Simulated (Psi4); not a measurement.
# doublet KOH−: levels of theory compared

Wanted: a comparison of 5 runs (UHF/STO-3G, UHF/3-21G, UHSE06/def2-TZVPPD, UMP2/def2-TZVPPD, UCCSD/def2-TZVPPD) of doublet KOH−. 

The results are computed with Psi4 1.11.

### 1 The molecule

KOH−: 3 atoms, total charge -1, spin state doublet. As SMILES of the parent species, `[OH][K]`. The shape is that of a PBE0-D4/def2-TZVP optimisation. That shape belongs to the parent species and isn't relaxed for this state.

Bond lengths: O1–K2 2.210 Å, O1–H3 0.955 Å. Angles: K2–O1–H3 180.0°.

### 2 Energy and gradient at UHF/STO-3G (run 1)

job.dat

```
memory 1600 MB

molecule geom {
  -1 2
  O     -0.368800     0.046800    -0.196900
  K      1.559600    -0.315600     0.819400
  H     -1.201800     0.204000    -0.635700
  symmetry c1
}

set basis STO-3G
set reference uhf
set puream true
set e_convergence 1e-09
set d_convergence 1e-08
set scf_type pk
set maxiter 100

gradient("scf")
```

Command:

```console
$ psi4 -i job.dat -o job.out -n 1
```

job.out:

```text
[...]
  Running in c1 symmetry.
[...]
  Nuclear repulsion =   44.012772891835006
[...]
  Multiplicity = 2
[...]
  Nalpha       = 15
  Nbeta        = 14
[...]
    Number of basis functions: 19
[...]
   @UHF iter   1:  -667.08793789917263   -6.66300e-01   2.02996e-02 ADIIS/DIIS
[...]
   @UHF iter  12:  -667.22822145896043   -3.41061e-13   3.46952e-09 DIIS
[...]
   @S^2 Observed:                7.523699071E-01
[...]
    Orbital Energies [Eh]
    ---------------------
    Alpha Occupied:
       1A   -131.609961     2A    -19.635529     3A    -13.840381
       4A    -10.940264     5A    -10.939783     6A    -10.939783
       7A     -1.370922     8A     -0.762420     9A     -0.584892
      10A     -0.584892    11A     -0.577845    12A     -0.092894
      13A      0.089583    14A      0.089583    15A      0.158647
    Alpha Virtual:
      16A      0.575666    17A      0.575666    18A      0.706539
      19A      1.136566
    Beta Occupied:
[...]
  @UHF Final Energy:  -667.22822145896043
   => Energetics <=
    Nuclear Repulsion Energy =             44.0127728918350059
    One-Electron Energy =               -1019.3229108009722950
    Two-Electron Energy =                 308.0819164501768910
    Total Energy =                       -667.2282214589604337
  UHF NO Occupations:
  HONO-2 :   13  A 1.9994840
  HONO-1 :   14  A 1.9994840
[...]
 Multipole Moments:
 ------------------------------------------------------------------------------------
     Multipole            Electronic (a.u.)      Nuclear  (a.u.)        Total (a.u.)
 ------------------------------------------------------------------------------------
 L = 1.  Multiply by 2.5417464519 to convert [e a0] to [Debye]
 Dipole X            :          3.4883222           -2.9121378            0.5761844
 Dipole Y            :         -0.6018261            0.5026513           -0.0991748
 Dipole Z            :          0.0000000           -0.0000000           -0.0000000
 Magnitude           :                                                    0.5846572
[...]
  -Total Gradient:
     Atom            X                  Y                   Z
    ------   -----------------  -----------------  -----------------
       1       -0.044611176576     0.007755377697    -0.000000000000
       2       -0.017081224330     0.002938600892    -0.000000000000
       3        0.061692400916    -0.010693978591     0.000000000000
[...]
```

It took 2.1 s on 1 thread of Intel Xeon Platinum 8259CL at 2.50GHz (Skylake/Cascade Lake), shared host; peak memory 0.19 GiB.

### 3 A single-point energy at UHF/3-21G (run 2)

input.json

```json
{
  "schema_name": "qcschema_input",
  "schema_version": 1,
  "molecule": {
    "schema_name": "qcschema_molecule",
    "schema_version": 2,
    "symbols": ["O", "K", "H"],
    "geometry": [-0.69693099, 0.08843918, -0.37208707, 2.94721686, -0.59639756, 1.54844159, -2.27107286, 0.38550413, -1.2012989],
    "molecular_charge": -1,
    "molecular_multiplicity": 2,
    "fix_symmetry": "c1"
  },
  "driver": "energy",
  "model": {
    "method": "hf",
    "basis": "3-21G"
  },
  "keywords": {
    "reference": "uhf",
    "puream": true,
    "e_convergence": 1e-09,
    "d_convergence": 1e-08,
    "scf_type": "pk",
    "maxiter": 100
  }
}
```

Command:

```console
$ psi4 --qcschema input.json -n 1 --memory 1600MB
```

stdout:

```text
[...]
  Running in c1 symmetry.
[...]
  Nuclear repulsion =   44.012772963182229
[...]
  Multiplicity = 2
[...]
  Nalpha       = 15
  Nbeta        = 14
[...]
    Number of basis functions: 28
[...]
   @UHF iter   1:  -670.95806472666902   -5.81921e-01   2.25244e-02 DIIS/ADIIS
[...]
   @UHF iter  14:  -671.14049388164744   -3.29692e-12   8.86451e-09 DIIS
[...]
   @S^2 Observed:                7.513120734E-01
[...]
    Orbital Energies [Eh]
    ---------------------
    Alpha Occupied:
       1A   -132.409969     2A    -20.074094     3A    -14.209748
       4A    -11.225345     5A    -11.225345     6A    -11.224479
       7A     -1.546455     8A     -0.944916     9A     -0.753549
      10A     -0.753549    11A     -0.739851    12A     -0.284548
      13A     -0.140895    14A     -0.140895    15A     -0.003483
    Alpha Virtual:
      16A      0.120221    17A      0.120221    18A      0.141063
      19A      0.211353    20A      0.260682    21A      0.260682
      22A      0.332537    23A      0.572699    24A      1.553326
      25A      2.117134    26A      2.117134    27A      2.293456
[...]
  @UHF Final Energy:  -671.14049388164744
   => Energetics <=
    Nuclear Repulsion Energy =             44.0127729631822291
    One-Electron Energy =               -1018.9481611781329775
    Two-Electron Energy =                 303.7948943333032616
    Total Energy =                       -671.1404938816474441
  UHF NO Occupations:
  HONO-2 :   13  A 1.9996752
  HONO-1 :   14  A 1.9996752
[...]
 Multipole Moments:
 ------------------------------------------------------------------------------------
     Multipole            Electronic (a.u.)      Nuclear  (a.u.)        Total (a.u.)
 ------------------------------------------------------------------------------------
 L = 1.  Multiply by 2.5417464519 to convert [e a0] to [Debye]
 Dipole X            :          0.7764461           -2.9121378           -2.1356917
 Dipole Y            :         -0.1341262            0.5026512            0.3685249
 Dipole Z            :         -0.0000000            0.0000000           -0.0000000
 Magnitude           :                                                    2.1672540
[...]
```

The result, in JSON:

```text
{
 "driver": "energy",
 "model": {
  "method": "hf",
  "basis": "3-21G"
 },
 "success": true,
 "return_result": -671.1404938816474,
 "properties": {
  "calcinfo_nbasis": 28,
  "calcinfo_nmo": 28,
  "calcinfo_nalpha": 15,
  "calcinfo_nbeta": 14,
  "calcinfo_natom": 3,
  "nuclear_repulsion_energy": 44.01277296318223,
  "return_energy": -671.1404938816474,
  "scf_one_electron_energy": -1018.948161178133,
  "scf_two_electron_energy": 303.79489433330326,
  "scf_dipole_moment": [-2.1356917371467756, 0.3685249369469787, -4.964706188892493e-13],
  "scf_total_energy": -671.1404938816474,
  "scf_iterations": 14
 }
}
```

Wall time 2.3 s (1 thread of Intel Xeon Platinum 8259CL at 2.50GHz (Skylake/Cascade Lake), shared host); peak memory 0.19 GiB.

### 4 Energy and forces at UHSE06/def2-TZVPPD (run 3)

input.in

```
memory 1.6 GB

molecule geom {
  -1 2
  O     -0.368800     0.046800    -0.196900
  K      1.559600    -0.315600     0.819400
  H     -1.201800     0.204000    -0.635700
  symmetry c1
}

set basis def2-TZVPPD
set reference uks
set puream true
set e_convergence 1e-09
set d_convergence 1e-08
set scf_type pk
set dft_radial_points 99
set dft_spherical_points 590
set maxiter 100

E, wfn = gradient('hse06', return_wfn=True)
oeprop(wfn, 'QUADRUPOLE', 'WIBERG_LOWDIN_INDICES', 'MULLIKEN_CHARGES')
print_variables()
```

Command:

```console
$ psi4 input.in input.out -n 1
```

input.out, cut to the lines that bear on the results:

```text
[...]
  Running in c1 symmetry.
[...]
  Nuclear repulsion =   44.012772891835006
[...]
  Multiplicity = 2
[...]
  Nalpha       = 15
  Nbeta        = 14
[...]
    Number of basis functions: 93
[...]
   @UKS iter   1:  -675.16223385754347   -1.56633e-01   1.05841e-02 DIIS/ADIIS
[...]
   @UKS iter  14:  -675.58801304627536   -2.27374e-12   4.61514e-09 DIIS
[...]
   @S^2 Observed:                7.500366643E-01
[...]
  @UKS Final Energy:  -675.58801304627536
   => Energetics <=
    Nuclear Repulsion Energy =             44.0127728918350059
    One-Electron Energy =               -1022.2304864214243025
    Two-Electron Energy =                 335.0930086814697688
    DFT Exchange-Correlation Energy =     -32.4633081981559712
    Empirical Dispersion Energy =           0.0000000000000000
    VV10 Nonlocal Energy =                  0.0000000000000000
    Total Energy =                       -675.5880130462755915
[...]
  -Total Gradient:
     Atom            X                  Y                   Z
    ------   -----------------  -----------------  -----------------
       1        0.014822991518    -0.002563283131     0.000000002552
       2       -0.014867039422     0.002565239821    -0.000000002995
       3        0.000034013405    -0.000000219083     0.000000000387
[...]
 Multipole Moments:
 ------------------------------------------------------------------------------------
     Multipole            Electronic (a.u.)      Nuclear  (a.u.)        Total (a.u.)
 ------------------------------------------------------------------------------------
 L = 1.  Multiply by 2.5417464519 to convert [e a0] to [Debye]
 Dipole X            :          0.9585952           -2.9121378           -1.9535426
 Dipole Y            :         -0.1656053            0.5026513            0.3370460
 Dipole Z            :         -0.0000006           -0.0000000           -0.0000006
 Magnitude           :                                                    1.9824048
 L = 2.  Multiply by 1.3450342976 to convert [e a0^2] to [Debye ang]
 Quadrupole XX       :       -168.2890341          116.6940406          -51.5949934
 Quadrupole XY       :         23.5728351          -20.1218671            3.4509680
[...]
  Mulliken Charges: (a.u.)
   Center  Symbol    Alpha    Beta     Spin     Total
[...]
```

It took 43 s on 1 thread of Intel Xeon Platinum 8259CL at 2.50GHz (Skylake/Cascade Lake), shared host; peak memory 0.84 GiB.

Run 4 isn't shown in full; the table further down has it.

### 5 A single-point energy at UCCSD/def2-TZVPPD (run 5)

hko.xyz

```xyz
3
HKO
O     -0.368800     0.046800    -0.196900
K      1.559600    -0.315600     0.819400
H     -1.201800     0.204000    -0.635700
```

calc.py

```python
import psi4

psi4.set_memory(1600000000)
psi4.set_num_threads(1)
psi4.set_output_file('hko.out', False)

with open('hko.xyz') as f:
    atoms = ''.join(f.readlines()[2:])
m = psi4.geometry('-1 2\n' + atoms + 'symmetry c1\nno_reorient\nno_com')

options = {'basis': 'def2-TZVPPD', 'reference': 'uhf', 'puream': True, 'e_convergence': 1e-09, 'd_convergence': 1e-08, 'scf_type': 'pk', 'num_frozen_docc': 6, 'maxiter': 100}
psi4.set_options(options)

energy_value = psi4.energy('ccsd')
print(f'ccsd energy: {energy_value:.10f} Eh')
```

Command:

```console
$ python calc.py
```

hko.out:

```text
[...]
  Running in c1 symmetry.
[...]
  Nuclear repulsion =   44.012772891835013
[...]
  Multiplicity = 2
[...]
  Nalpha       = 15
  Nbeta        = 14
[...]
    Number of basis functions: 93
[...]
   @UHF iter   1:  -674.38820553918299   -6.13163e-01   7.75885e-03 ADIIS/DIIS
[...]
   @UHF iter  15:  -674.64426856104990   -3.63798e-12   3.63770e-09 DIIS
[...]
   @S^2 Observed:                7.500408380E-01
[...]
    Orbital Energies [Eh]
    ---------------------
    Alpha Occupied:
       1A   -133.340312     2A    -20.275701     3A    -14.296812
       4A    -11.326516     5A    -11.326516     6A    -11.326259
       7A     -1.559826     8A     -1.018291     9A     -0.769834
      10A     -0.769834    11A     -0.763001    12A     -0.366033
      13A     -0.219748    14A     -0.219748    15A     -0.004108
    Alpha Virtual:
      16A      0.113739    17A      0.113739    18A      0.119751
      19A      0.198050    20A      0.232675    21A      0.236448
      22A      0.236448    23A      0.237420    24A      0.269104
      25A      0.269104    26A      0.290017    27A      0.290017
[...]
  @UHF Final Energy:  -674.64426856104990
   => Energetics <=
    Nuclear Repulsion Energy =             44.0127728918350130
    One-Electron Energy =               -1022.1575807774481746
    Two-Electron Energy =                 303.5005393245633059
    Total Energy =                       -674.6442685610498984
  UHF NO Occupations:
  HONO-2 :   13  A 1.9999940
  HONO-1 :   14  A 1.9999940
[...]
 Multipole Moments:
 ------------------------------------------------------------------------------------
     Multipole            Electronic (a.u.)      Nuclear  (a.u.)        Total (a.u.)
 ------------------------------------------------------------------------------------
 L = 1.  Multiply by 2.5417464519 to convert [e a0] to [Debye]
 Dipole X            :        -51.9907271           48.1505996           -3.8401275
 Dipole Y            :         11.0029960          -10.2385361            0.7644598
 Dipole Z            :        -27.2613339           25.2423947           -2.0189392
 Magnitude           :                                                    4.4053483
[...]
      * MP2 total energy                      = -675.081097858150315
[...]
      * CCSD total energy                     = -675.090193587501176
```

Standard output:

```text
ccsd energy: -675.0901935875 Eh
```

It took 67 s on 1 thread of Intel Xeon Platinum 8259CL at 2.50GHz (Skylake/Cascade Lake), shared host; peak memory 0.81 GiB.

### 6 Overview of the runs

```tsv
run	level	task	integration grid	energy (Eh)	HOMO energy (eV)	LUMO energy (eV)	⟨S²⟩	wall time
1	UHF/STO-3G	gradient	–	-667.228221	4.32	12.38	0.752	2.1 s
2	UHF/3-21G	energy	–	-671.140494	-0.09	3.27	0.751	2.3 s
3	UHSE06/def2-TZVPPD	gradient	99 radial × 590 angular	-675.588013	1.03	1.96	0.750	43 s
4	UMP2/def2-TZVPPD	energy	–	-675.081098	-0.11	3.10	0.750	7.8 s
5	UCCSD/def2-TZVPPD	energy	–	-675.090194	-0.11	3.10	0.750	67 s
```

### 7 Summary of results

| quantity | value |
| --- | --- |
| run 5: total energy | -675.09019 Eh |
| run 5: HOMO energy (Hartree–Fock orbitals) (highest over α and β) | -0.11 eV |
| run 5: LUMO energy (Hartree–Fock orbitals) (lowest over α and β) | 3.10 eV |
| run 5: correlation energy (6 core orbitals frozen) | -445.9 mEh |
| run 5: ⟨S²⟩ of the reference determinant | 0.750 |
| run 5: T1 diagnostic | 0.026 |

In runs 1, 3 the HOMO lies above zero, so the outermost electron may be held by the basis alone. In run 1 the basis is minimal, so the values are rough. All runs together took 2 min, the longest 67 s.
